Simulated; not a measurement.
# TbBeC: a trial structure relaxed, part 2 of 2

Where does this trial cell of TbBeC go when cell and atoms are let free?

DFT PBE, scalar-relativistic, plane waves, PAW; 4f electrons in the core of a trivalent norm-conserving potential.

## (4) Full relaxation

The end of the coarse run is made exact in the group found at a tolerance of 0.06 Å and reduced to its primitive cell.

Contents of input.yaml:

```yaml
crystal:
  lattice:
    - [2.2997749236, -2.497879949, 0.0]
    - [2.2997749236, 2.497879949, 0.0]
    - [0.0, 0.0, 5.8500916794]
  atoms:
    - { symbol: Tb, position: [0.0, 0.0, 0.5] }
    - { symbol: Be, position: [0.0, 0.0, 0.0] }
    - { symbol: C, position: [0.5, 0.5, 0.5] }
basis:
  ecutwfc: 690
kpoints:
  mp_grid: { grid: [14, 14, 8] }
hamiltonian:
  xc: pbe
  pseudopotentials:
    kind: paw
    paw: { Tb: "pseudopotentials/pbe/nc/lanthanide_3plus/Tb.nc.paw" }
scf:
  occupations: { method: gaussian, width: 0.1 }
output:
  forces: true
  stress: true
  eigenvalues: true
relax:
  adjacent_minimum: "off"
  f_tol: 0.01
  max_steps: 80
  cell: { stress_tol: 0.05 }
```

Started as:

```bash
$ dft run input.yaml --threads 1 --pin off --max-ram 2560MiB --backend cpu --events-out ev --progress --plain --runs-dir out
```

Output:

```text
Warning: RAYON_NUM_THREADS=1 ignored (pool sized by the plan → 1); use --threads N
Tb: read from a norm-conserving record beside PAW files; such a site has no one-centre terms, and under a hybrid no exact exchange with its core (scaled_semilocal), whatever hamiltonian.pseudopotentials.frozen_core_exchange says
Engine: dft, aarch64-unknown-linux-gnu
Pseudopotentials: kind: paw
Pseudopotential: Tb, nc, valence charge 11, recommended cutoff 680.284656 eV (normal), <dir>
Pseudopotential: Be, paw, valence charge 2, recommended cutoff 420 eV (normal), Be.paw
Pseudopotential: C, paw, valence charge 4, recommended cutoff 420 eV (normal), C.paw
Functional definition: PBE
  parameter kappa = 0.804
  parameter beta = 0.06672455060314922
  exchange = pbe_x(kappa = kappa, mu = beta*pi^2/3)
  correlation = pbe_c(beta = beta)
Crystal: 3 atoms, lattice volume = 67.212 Å³
Basis set: ecut = 690 eV, 2791 PW (Γ), exchange–correlation on 60×60×108 points (8 copies of the dense FFT grid, shifted against one another)
Bands: 13, of which v1, the nominal top of the filled ones, is band 9 counted from 1 (8 counted from 0)
Symmetry: 8 space group operations
Space group: Cmmm (ITA 65), of the structure as read, at distance tolerance 4.1e-5 Å
k-points: 285 of 1568
Non-local potential: Tb, projectors of the file, l = 0: 2, l = 1: 2, l = 2: 2, l = 3: 1
Non-local potential: Be, projectors of the file, l = 0: 2, l = 1: 2, l = 2: 1
Non-local potential: C, projectors of the file, l = 0: 2, l = 1: 2, l = 2: 1
PAW form: soft (Blöchl's): semilocal exchange-correlation on the pseudo side does not see the compensation charge
PAW one-centre angular grid: Be, 110 points (default); XC on 64 Gauss nodes
PAW one-centre angular grid: C, 110 points (default); XC on 64 Gauss nodes
Initial density: superposition of atomic densities (chi_scale 0.1, normalization cell, long waves kept (reshape's long-wave potential 0.21 eV rms))
Initial wavefunctions: pseudopotential atomic-orbital guess
Functional: x = pbe(κ = 0.804, μ = 0.2195149727645171), c = pbe(β = 0.06672455060314922)
SCF iter   1: F=—  HF=-1502.269696 eV  |F-HF|=—  |Δ(HF+E_count)|=         —  Δρ=9.92e-2  dr2=1.97e1  ethr=3.10e-3  ⟨swp⟩=6.6  Hψ=22710  notcnv=0
preconditioner: auto → Kerker (q_TF=auto, 2.170 Å⁻¹)  [metal: Δε(μ)=0.016 eV  Ē_g=6.845 eV  σ=0.100 eV  W_gap=0.09  n_scr=16 (ndim 8)  ℏωp=13.6 eV  f_vac=0.000  D(μ)=1.39/eV (n_scr^D=6)]
SCF iter   2: F=—  HF=-1500.303101 eV  |F-HF|=—  |Δ(HF+E_count)|=    1.97e0  Δρ=3.99e-2  dr2=4.03e0  ethr=3.10e-3  ⟨swp⟩=2.7  Hψ=8775  notcnv=0  defer=76
SCF iter   3: F=—  HF=-1499.762947 eV  |F-HF|=—  |Δ(HF+E_count)|=   5.40e-1  Δρ=7.92e-3  dr2=2.06e-1  ethr=3.10e-3  ⟨swp⟩=2.4  Hψ=7237  notcnv=0  defer=79
SCF iter   4: F=—  HF=-1499.725650 eV  |F-HF|=—  |Δ(HF+E_count)|=   3.73e-2  Δρ=2.23e-3  dr2=8.46e-3  ethr=1.21e-3  ⟨swp⟩=2.3  Hψ=6957  notcnv=0  defer=46
SCF iter   5: F=—  HF=-1499.724325 eV  |F-HF|=—  |Δ(HF+E_count)|=   1.32e-3  Δρ=6.74e-4  dr2=4.56e-4  ethr=4.98e-5  ⟨swp⟩=2.0  Hψ=5141  notcnv=0  defer=45
SCF iter   6: F=—  HF=-1499.724555 eV  |F-HF|=—  |Δ(HF+E_count)|=   2.30e-4  Δρ=1.87e-4  dr2=3.93e-5  ethr=2.68e-6  ⟨swp⟩=2.1  Hψ=4716  notcnv=0  defer=45
SCF iter   7: F=—  HF=-1499.724577 eV  |F-HF|=—  |Δ(HF+E_count)|=   2.19e-5  Δρ=4.64e-5  dr2=1.70e-6  ethr=2.31e-7  ⟨swp⟩=2.1  Hψ=4761  notcnv=0  defer=44
SCF iter   8: F=-1499.724579 eV  HF=-1499.724578 eV  |F-HF|=6.40e-8  |Δ(HF+E_count)|=   1.60e-6  Δρ=8.64e-6  dr2=4.31e-8  ethr=5.88e-10  ⟨swp⟩=6.6  Hψ=22749  notcnv=0
SCF 1 converged in 8 iterations: F = -1499.724579 eV  dr2 = 4.31e-8
relax step   1: F+E_penalty+E_count = -1499.72457850 eV  Δ(F+E_penalty+E_count) = +0.000e0 eV  max|allowed force component| = 5.251e-30 eV/Å  Δτ_max = 0.0000 Å  P = +0.104 GPa  Ω = 67.212 Å³  (8 SCF iters, dr2 threshold 1.00e-7 eV, accepted)
Crystal: 3 atoms, lattice volume = 67.400 Å³
Initial density: handed on by an earlier stage of this run
Initial wavefunctions: those handed on with the density
iter 1 solved again at ethr=3.63e-6 eV; its pass at ethr=3.10e-3 eV (dr2=6.17e-4 eV) is discarded
SCF iter   1: F=—  HF=-1499.725018 eV  |F-HF|=—  |Δ(HF+E_count)|=         —  Δρ=5.97e-4  dr2=6.55e-4  ethr=3.63e-6  ⟨swp⟩=2.7  Hψ=30345  notcnv=0
preconditioner: auto → Kerker (q_TF=auto, 2.169 Å⁻¹)  [metal: Δε(μ)=0.029 eV  Ē_g=5.612 eV  σ=0.100 eV  W_gap=0.16  n_scr=16 (ndim 8)  ℏωp=13.6 eV  f_vac=0.000  D(μ)=1.37/eV (n_scr^D=6)]
SCF iter   2: F=—  HF=-1499.724927 eV  |F-HF|=—  |Δ(HF+E_count)|=   9.03e-5  Δρ=2.08e-4  dr2=3.75e-5  ethr=3.63e-6  ⟨swp⟩=2.0  Hψ=4420  notcnv=0
SCF iter   3: F=—  HF=-1499.724911 eV  |F-HF|=—  |Δ(HF+E_count)|=   1.67e-5  Δρ=1.02e-4  dr2=1.66e-5  ethr=2.20e-7  ⟨swp⟩=2.7  Hψ=5145  notcnv=0
SCF iter   4: F=—  HF=-1499.724907 eV  |F-HF|=—  |Δ(HF+E_count)|=   3.31e-6  Δρ=2.59e-5  dr2=5.54e-7  ethr=9.77e-8  ⟨swp⟩=2.2  Hψ=5130  notcnv=0
SCF iter   5: F=-1499.724907 eV  HF=-1499.724907 eV  |F-HF|=8.83e-8  |Δ(HF+E_count)|=   4.44e-9  Δρ=1.10e-5  dr2=1.19e-7  ethr=1.76e-9  ⟨swp⟩=6.4  Hψ=19195  notcnv=0
SCF 2 converged in 5 iterations: F = -1499.724907 eV  dr2 = 1.19e-7
relax step   2: F+E_penalty+E_count = -1499.72490720 eV  Δ(F+E_penalty+E_count) = -3.287e-4 eV  max|allowed force component| = 9.203e-31 eV/Å  Δτ_max = 0.0000 Å  P = -0.112 GPa  Ω = 67.400 Å³  energy of the carried Pulay correction = -8.284e-6 eV  (5 SCF iters, dr2 threshold 3.00e-7 eV, accepted)
Crystal: 3 atoms, lattice volume = 67.314 Å³
iter 1 solved again at ethr=6.66e-7 eV; its pass at ethr=3.10e-3 eV (dr2=1.13e-4 eV) is discarded
SCF iter   1: F=—  HF=-1499.724992 eV  |F-HF|=—  |Δ(HF+E_count)|=         —  Δρ=2.40e-4  dr2=1.17e-4  ethr=6.66e-7  ⟨swp⟩=2.7  Hψ=29537  notcnv=0
preconditioner: auto → Kerker (q_TF=auto, 2.169 Å⁻¹)  [metal: Δε(μ)=0.013 eV  Ē_g=5.625 eV  σ=0.100 eV  W_gap=0.08  n_scr=16 (ndim 8)  ℏωp=13.6 eV  f_vac=0.000  D(μ)=1.35/eV (n_scr^D=6)]
SCF iter   2: F=—  HF=-1499.724969 eV  |F-HF|=—  |Δ(HF+E_count)|=   2.27e-5  Δρ=6.27e-5  dr2=5.16e-6  ethr=6.66e-7  ⟨swp⟩=1.9  Hψ=4398  notcnv=0
SCF iter   3: F=—  HF=-1499.724968 eV  |F-HF|=—  |Δ(HF+E_count)|=   9.73e-7  Δρ=2.84e-5  dr2=2.45e-6  ethr=3.04e-8  ⟨swp⟩=2.4  Hψ=4853  notcnv=0
SCF iter   4: F=-1499.724967 eV  HF=-1499.724967 eV  |F-HF|=1.97e-9  |Δ(HF+E_count)|=   5.81e-7  Δρ=6.52e-6  dr2=4.96e-8  ethr=6.89e-10  ⟨swp⟩=4.9  Hψ=16840  notcnv=0
SCF 3 converged in 4 iterations: F = -1499.724967 eV  dr2 = 4.96e-8
relax step   3: F+E_penalty+E_count = -1499.72496724 eV  Δ(F+E_penalty+E_count) = -6.004e-5 eV  max|allowed force component| = 1.311e-30 eV/Å  Δτ_max = 0.0000 Å  P = -0.028 GPa  Ω = 67.314 Å³  energy of the carried Pulay correction = -4.984e-6 eV  (4 SCF iters, dr2 threshold 1.17e-7 eV, accepted)
Crystal: 3 atoms, lattice volume = 67.291 Å³
iter 1 solved again at ethr=1.11e-7 eV; its pass at ethr=3.10e-3 eV (dr2=1.89e-5 eV) is discarded
SCF iter   1: F=—  HF=-1499.724987 eV  |F-HF|=—  |Δ(HF+E_count)|=         —  Δρ=1.08e-4  dr2=2.00e-5  ethr=1.11e-7  ⟨swp⟩=3.0  Hψ=30739  notcnv=0
preconditioner: auto → Kerker (q_TF=auto, 2.169 Å⁻¹)  [metal: Δε(μ)=0.010 eV  Ē_g=5.625 eV  σ=0.100 eV  W_gap=0.06  n_scr=16 (ndim 8)  ℏωp=13.6 eV  f_vac=0.000  D(μ)=1.34/eV (n_scr^D=6)]
SCF iter   2: F=—  HF=-1499.724978 eV  |F-HF|=—  |Δ(HF+E_count)|=   9.27e-6  Δρ=2.85e-5  dr2=6.53e-7  ethr=1.11e-7  ⟨swp⟩=2.0  Hψ=4486  notcnv=0
SCF iter   3: F=—  HF=-1499.724976 eV  |F-HF|=—  |Δ(HF+E_count)|=   1.41e-6  Δρ=1.40e-5  dr2=3.25e-7  ethr=3.84e-9  ⟨swp⟩=2.6  Hψ=5051  notcnv=0
SCF iter   4: F=—  HF=-1499.724976 eV  |F-HF|=—  |Δ(HF+E_count)|=   3.71e-8  Δρ=6.38e-6  dr2=6.07e-8  ethr=1.91e-9  ⟨swp⟩=1.2  Hψ=3769  notcnv=0
SCF iter   5: F=-1499.724976 eV  HF=-1499.724976 eV  |F-HF|=5.66e-10  |Δ(HF+E_count)|=   5.62e-9  Δρ=1.16e-6  dr2=2.52e-9  ethr=9.11e-11  ⟨swp⟩=5.4  Hψ=13468  notcnv=0
SCF 4 converged in 5 iterations: F = -1499.724976 eV  dr2 = 2.52e-9
relax step   4: F+E_penalty+E_count = -1499.72497639 eV  Δ(F+E_penalty+E_count) = -9.146e-6 eV  max|allowed force component| = 9.840e-31 eV/Å  Δτ_max = 0.0000 Å  P = +0.001 GPa  Ω = 67.291 Å³  energy of the carried Pulay correction = -4.169e-6 eV  (5 SCF iters, dr2 threshold 1.55e-8 eV, accepted)
Initial wavefunctions: pseudopotential atomic-orbital guess (no wavefunctions were taken with the density)
iter 1 solved again at ethr=7.24e-7 eV; its pass at ethr=3.10e-3 eV (dr2=1.23e-4 eV) is discarded
SCF iter   1: F=—  HF=-1499.724989 eV  |F-HF|=—  |Δ(HF+E_count)|=         —  Δρ=3.07e-6  dr2=3.58e-9  ethr=7.24e-7  ⟨swp⟩=3.8  Hψ=34592  notcnv=0
eigensolver tolerance schedule: the retry pair's looser diagonalisation over-reported the residual by 34350.10 of it (diagonalisation noise at an unbounded share of the residual, at the tolerance the schedule requests for it); recorded, not acted on — ethr = c·dr2/N_el stays at c = 1.0e-1
preconditioner: auto → Kerker (q_TF=auto, 2.169 Å⁻¹)  [metal: Δε(μ)=0.008 eV  Ē_g=5.624 eV  σ=0.100 eV  W_gap=0.05  n_scr=16 (ndim 8)  ℏωp=13.6 eV  f_vac=0.000  D(μ)=1.34/eV (n_scr^D=6)]
SCF iter   2: F=—  HF=-1499.724981 eV  |F-HF|=—  |Δ(HF+E_count)|=   7.23e-6  Δρ=1.86e-6  dr2=1.45e-9  ethr=2.11e-11  ⟨swp⟩=4.2  Hψ=9601  notcnv=0
SCF iter   3: F=—  HF=-1499.724981 eV  |F-HF|=—  |Δ(HF+E_count)|=   1.42e-9  Δρ=8.59e-7  dr2=8.22e-10  ethr=8.53e-12  ⟨swp⟩=1.9  Hψ=4649  notcnv=0
SCF iter   4: F=—  HF=-1499.724981 eV  |F-HF|=—  |Δ(HF+E_count)|=  3.41e-10  Δρ=5.94e-7  dr2=9.94e-11  ethr=4.84e-12  ⟨swp⟩=2.3  Hψ=5265  notcnv=0
SCF iter   5: F=—  HF=-1499.724981 eV  |F-HF|=—  |Δ(HF+E_count)|=  4.09e-11  Δρ=3.42e-7  dr2=3.86e-11  ethr=1.00e-12  ⟨swp⟩=1.5  Hψ=3848  notcnv=0
SCF iter   6: F=-1499.724981 eV  HF=-1499.724981 eV  |F-HF|=4.55e-13  |Δ(HF+E_count)|=  1.86e-11  Δρ=2.40e-8  dr2=5.36e-13  ethr=1.00e-12  ⟨swp⟩=7.0  Hψ=18850  notcnv=0
SCF 5 converged in 6 iterations: F = -1499.724981 eV  dr2 = 5.36e-13
relax step   5: F+E_penalty+E_count = -1499.72498134 eV  Δ(F+E_penalty+E_count) = -4.949e-6 eV  max|allowed force component| = 1.294e-31 eV/Å  Δτ_max = 0.0000 Å  P = +0.001 GPa  Ω = 67.291 Å³  stress off target by 1.73e-3 GPa  SCF on the basis re-selected at this cell (its energy is not comparable with the rows above)  (6 SCF iters)
basis re-selected at this cell: Δ(F+E_penalty+E_count) = -4.949e-6 eV, ΔP = +0.000 GPa vs the last step (what re-selecting the basis moved, of the pressure what is left beyond the Pulay correction that the steps carried, after the strain that the cell walked since its last selection, with what the two solves' SCF thresholds leave and, on support functions, any second-order correction that the steps lacked; it is no measure of the basis error at this ecutwfc). This SCF's stress stands 1.73e-3 GPa from its target on what of the cell is left free (relax.cell.stress_tol is 5.00e-2 GPa) and its largest allowed force component is 1.29e-31 eV/Å (relax.f_tol is 1.00e-2 eV/Å): within both
SCF converged after 6 iterations
Free energy (F): -1499.724981 eV
Harris-Foulkes:  -1499.724981 eV  (|F-HF|=4.55e-13)
Internal energy: -1499.718304 eV  (E = F + TS)
E sigma→0 (E₀):  -1499.721643 eV
Entropy (-TS):   -0.006678 eV (-2.226 meV/atom)
Fermi energy:    5.008531 eV
--- Per-component energies (eV) ---
  E_band       = -156.469457
  E_kinetic    = 377.443424
  E_local      = -1129.727285  (includes V_loc(G=0)·N_el)
  E_nonlocal   = 65.931358
  E_hartree    = 403.995145
  E_xc         = -356.363020
  E_vxc        = -271.326521  (∫ρ·V_xc dr)
  E_paw        = -157.737293  (= ΣΔE_a)
  E_vpaw       = -6.780733  (= ΣTr[D̂ρ^β])
  E_aug_tail   = 0.000001  (compensation charges beyond the density's cutoff)
  E_ewald      = -703.260634
  E_smearing   = -0.006678  (= −TS)
  E_closure    = 0.000000  (closes the sum)
  Σ components = -1499.724981   (vs F -1499.724981, Δ=0.00e0)
--- Forces (eV/Å), atoms counted from 1 ---
  atom   1  Tb    -0.00000000     0.00000000     0.00000000
  atom   2  Be    -0.00000000     0.00000000     0.00000000
  atom   3  C      0.00000000     0.00000000     0.00000000
  max |Σ_I F_I| component: 2.03e-31 eV/Å
--- Stress (GPa, compression-positive) ---
        0.001730       0.000000      -0.000000
        0.000000       0.000789      -0.000000
       -0.000000      -0.000000       0.001155
  P = ⅓ Tr σ = 0.0012 GPa (0.012 kbar)
--- Band table (eV; the first three rows and the last of 285) ---
  k-point 0: bands = ["-39.2017", "-16.2226", "-15.8609", "-15.6116", "-4.3749", "1.2198", "3.8757", "6.1402", "6.2190", "6.7639", "7.9470", "9.9701", "10.2385"]
  k-point 1: bands = ["-39.2017", "-16.2227", "-15.8608", "-15.6116", "-4.3706", "1.2312", "3.9075", "6.1430", "6.2209", "6.7666", "7.4747", "9.6310", "9.9979"]
  k-point 2: bands = ["-39.2017", "-16.2230", "-15.8608", "-15.6115", "-4.3603", "1.2595", "3.9999", "6.1499", "6.2255", "6.7042", "6.7736", "9.2687", "9.6297"]
  k-point 284: bands = ["-39.1166", "-16.3825", "-16.2684", "-16.0775", "-3.9001", "5.1219", "5.1272", "5.3612", "5.7179", "5.9759", "5.9835", "6.0658", "9.3541"]
--- Relaxed structure (4 steps of the walk, 4 accepted, 1 SCFs on fresh bases) ---
  F+E_penalty+E_count = -1499.72498134 eV   max|allowed force component| = 1.294e-31 eV/Å   (the final SCF, on the basis selected at the relaxed cell)
  cell:  # Å, volume = 67.2915 Å³
    - [2.295952538611504, -2.5073848353298844, 0.0]
    - [2.295952538611504, 2.5073848353298844, 0.0]
    - [0.0, 0.0, 5.844485283852935]
  atoms:
    - { symbol: Tb, position: [-2.1808406170710835e-37, -2.1808406170710835e-37, 0.5] }
    - { symbol: Be, position: [-2.0827027893028843e-35, -2.0827027893028843e-35, 0.0] }
    - { symbol: C, position: [0.5, 0.5, 0.5] }
```

Run time: 2.1 min. Hardware: 1 thread of Arm Neoverse V2, shared host; peak memory 0.72 GiB.

The steps of the relaxation:

```csv
step,E - E(step 1) (eV/cell),largest force component (eV/Å),pressure (GPa),volume (Å³)
1,0.0000,0.0000,0.10,67.21
2,-0.0003,0.0000,-0.11,67.40
3,-0.0004,0.0000,-0.03,67.31
4,-0.0004,0.0000,0.00,67.29
5,-0.0004,0.0000,0.00,67.29
```

Step 1 is the start. Step 5 repeats the geometry before it on a plane-wave basis chosen anew for that cell, so its energy need not be comparable with the rows above.

Lengths and angles in the start's conventional setting:

|  | before | after | change |
| --- | --- | --- | --- |
| a (Å) | 4.600 | 4.592 | -0.2 % |
| b (Å) | 4.996 | 5.015 | +0.4 % |
| c (Å) | 5.850 | 5.844 | -0.1 % |
| volume (Å³/atom) | 22.40 | 22.43 | +0.1 % |
| shortest distance (Å) | 2.300 | 2.296 | -0.2 % |
| space group (0.01 Å) | Cmmm | Cmmm | same |

Forces and stress were held to the start's 8 operations: a distortion of lower symmetry was not tested.

## (5) A run with other settings

input.yaml, as its differences from that of step 4:

```diff
@@ -18,8 +18,10 @@
     paw: { Tb: "pseudopotentials/pbe/nc/lanthanide_3plus/Tb.nc.paw" }
+  hubbard: { sites: [{ species: Tb, l: f, u_eff: 5.0 }], double_counting: fll }
 scf:
   occupations: { method: gaussian, width: 0.1 }
+  initial_density: { chi_scale: 0.1 }
 output:
   forces: true
+  eigenvalues: true
   stress: true
-  eigenvalues: true
 relax:
```

Started as:

```bash
$ dft run input.yaml --threads 1 --pin off --max-ram 2560MiB --backend cpu --events-out ev --progress --plain --runs-dir out
```

Output:

```text
Error: inconsistent input (hamiltonian.hubbard.sites[].l, hamiltonian.hubbard.sites[].shell): hamiltonian.hubbard: the Tb pseudopotential carries no l=3 pseudo-atomic shell — pick an l its table provides
```

Wall time 0.05 s (1 thread of Arm Neoverse V2, shared host); peak memory 0.069 GiB.

## (6) Diagnosis

The run ended at the input check. Its message: «inconsistent input (hamiltonian.hubbard.sites[].l, hamiltonian.hubbard.sites[].shell): hamiltonian.hubbard: the Tb pseudopotential carries no l=3 pseudo-atomic shell — pick an l its table provides»

Look at the input: hamiltonian.hubbard.sites is [{species: Tb, l: f, u_eff: 5.0}]. There is no such shell to put a U on.

Fix: delete hamiltonian.hubbard.sites.

## (7) What came out

The summary covers parts 1 to 2. Changes of volume or cell count from the first structure of part 1.

```
                              quantity                                                                      value
symmetry at the end (tolerance 0.05 Å)                                                  space group Cmmm (No. 65)
                     conventional cell  a = 4.592 Å, b = 5.015 Å, c = 5.844 Å, α = 90.00°, β = 90.00°, γ = 90.00°
                                volume                                                              22.43 Å³/atom
              energy over the elements                                                              +1.48 eV/atom
                       gap on the mesh                                                               none (metal)
```

**Reading.** The space group Cmmm (No. 65) is kept, and the volume per atom grows by 33.0 % from the first guess. With a positive formation energy it can't be a ground state. No finished test with a distortion of lower symmetry is shown, so the end may be a saddle point. Spin-orbit coupling is left out for Tb. The lanthanide's 4f electrons sit in the core of its potential, so it is trivalent by construction and shows no f bands or moments.
